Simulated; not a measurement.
# CdAs2C: how the settings move a single-point run

How sensitive is a single-point run of CdAs2C to its settings? A reference run comes first, then four runs with altered input. The cell is built on a prototype (ordering on wurtzite) and needn't be the phase found in nature.

Computed with an electronic-structure code (reference: DFT, r2SCAN, plane waves, PAW, unless a step's input says otherwise).

### 1 The structure to begin with

The structure is trigonal, space group P3m1 (No. 156). The conventional cell has a = 3.035 Å, b = 3.035 Å, c = 9.248 Å, α = 90.00°, β = 90.00°, γ = 120.00°. Around Cd (site symmetry 3m) lie 6 Cd at 3.03 Å and 1 As at 3.09 Å. Around C (site symmetry 3m) lie 4 As at 1.98 Å. As (site symmetry 3m) has 3 C at 1.98 Å as nearest neighbours. As (site symmetry 3m) has 1 C at 1.98 Å as nearest neighbours.

Structure file:

```cif
data_structure
_symmetry_space_group_name_H-M 'P 1'
_symmetry_Int_Tables_number 1
_cell_length_a 3.0347
_cell_length_b 3.0347
_cell_length_c 9.2479
_cell_angle_alpha 90.000
_cell_angle_beta 90.000
_cell_angle_gamma 120.000
_cell_volume 73.76
loop_
_atom_site_label
_atom_site_type_symbol
_atom_site_fract_x
_atom_site_fract_y
_atom_site_fract_z
_atom_site_occupancy
Cd1 Cd 0.33333 0.66667 0.08367 1
C1 C 0.66667 0.33333 0.51752 1
As1 As 0.33333 0.66667 0.41769 1
As2 As 0.66667 0.33333 0.73112 1
```

### 2 Reference

input.yaml

```yaml
crystal:
  lattice:
    - [3.034723125, 0.0, 0.0]
    - [-1.5173615625, 2.6281473197, 0.0]
    - [0.0, 0.0, 9.2478951924]
  atoms:
    - { symbol: Cd, position: [0.3333333333, 0.6666666667, 0.0836712379] }
    - { symbol: C, position: [0.6666666667, 0.3333333333, 0.5175188555] }
    - { symbol: As, position: [0.3333333333, 0.6666666667, 0.4176921165] }
    - { symbol: As, position: [0.6666666667, 0.3333333333, 0.73111779] }
kpoints:
  mp_grid: { grid: [6, 6, 2] }
hamiltonian:
  xc: r2scan
scf:
  occupations: { method: fermi_dirac, width: 0.02 }
  n_extra_bands: 5
output:
  forces: true
  stress: true
  eigenvalues: true
```

Launch:

```
$ dft run input.yaml --threads 4 --pin off --max-ram 3686MiB --backend cpu --events-out ev --progress --plain --runs-dir out
```

### 3 Changed: preconditioner none

input.yaml: that of step 2 with these lines changed.

```diff
@@ -17,2 +17,3 @@
   n_extra_bands: 5
+  mixing: { preconditioner: none }
 output:
```

### 4 Changed: dispersion rvv10

input.yaml: that of step 2 with these lines changed.

```diff
@@ -14,2 +14,3 @@
   xc: r2scan
+  dispersion: rvv10
 scf:
```

### 5 Variant: ecutwfc 250

input.yaml: that of step 2 with these lines changed.

```diff
@@ -21 +21,3 @@
   eigenvalues: true
+basis:
+  ecutwfc: 250
```

### 6 Changing settings: xc lda

input.yaml: that of step 2 with these lines changed.

```diff
@@ -13,3 +13,3 @@
 hamiltonian:
-  xc: r2scan
+  xc: lda
 scf:
```

**Question.** What will these runs give? Wanted: for each run, ending; energy change; pressure; gap; force.

**Answer**, as computed:

```csv
run,ending,energy change,pressure (GPa),gap (eV),force (eV/Å),cycles,time
reference,converged,0,0.6,0.00,0.10,10,4.8 s
1: preconditioner none,converged,0.0 meV/atom,0.6,0.00,0.10,9,5.4 s
2: dispersion rvv10,converged,+1.11 eV/atom (offset of the dispersion model),-0.4,0.00,0.06,10,11 s
3: ecutwfc 250,converged,+860.1 meV/atom,2.0,0.00,0.14,8,2.4 s
4: xc lda,converged,not comparable,-3.4,0.00,0.19,8,1.9 s
```

Residual by cycle in the longest SCF loop of each run; runs are numbered as in the table. The quantity is the density residual dr2, in eV.

```csv
cycle,reference,run 1,run 2,run 3,run 4
1,0.098,0.098,0.102,0.259,0.101
2,0.0108,0.285,0.0101,0.0301,0.00863
3,0.00311,0.0144,0.00279,0.00608,0.00122
4,8.0e-4,0.00156,6.6e-4,2.4e-4,4.1e-5
5,1.5e-4,7.5e-4,1.4e-4,4.2e-5,7.4e-6
6,1.8e-5,3.6e-5,1.8e-5,5.1e-6,9.3e-7
7,6.3e-6,2.9e-6,6.1e-6,1.7e-7,1.1e-7
8,2.1e-6,2.4e-7,2.2e-6,3.9e-8,6.9e-9
9,3.1e-7,8.3e-9,3.1e-7,-,-
10,4.6e-8,-,4.1e-8,-,-
```

**Reading.** Of the converged runs whose energies compare with the reference's, «ecutwfc 250» moves the energy most (+860.1 meV/atom). Run 3 ran under the cutoff that the potentials recommend, as the log warns, so basis error is mixed into its values, and swamps them where the cutoff is far short. Of the variants the dearest is «dispersion rvv10» (11 s), the cheapest «xc lda» (1.9 s), on a shared host.

Timing: 5 timed runs behind this (inputs of 4 atoms) took 1.9 to 11 s of wall time each (median 4.8 s), on 4 threads (processor not recorded). Among them: r2SCAN single point, 4.8 s. The program was a development build.
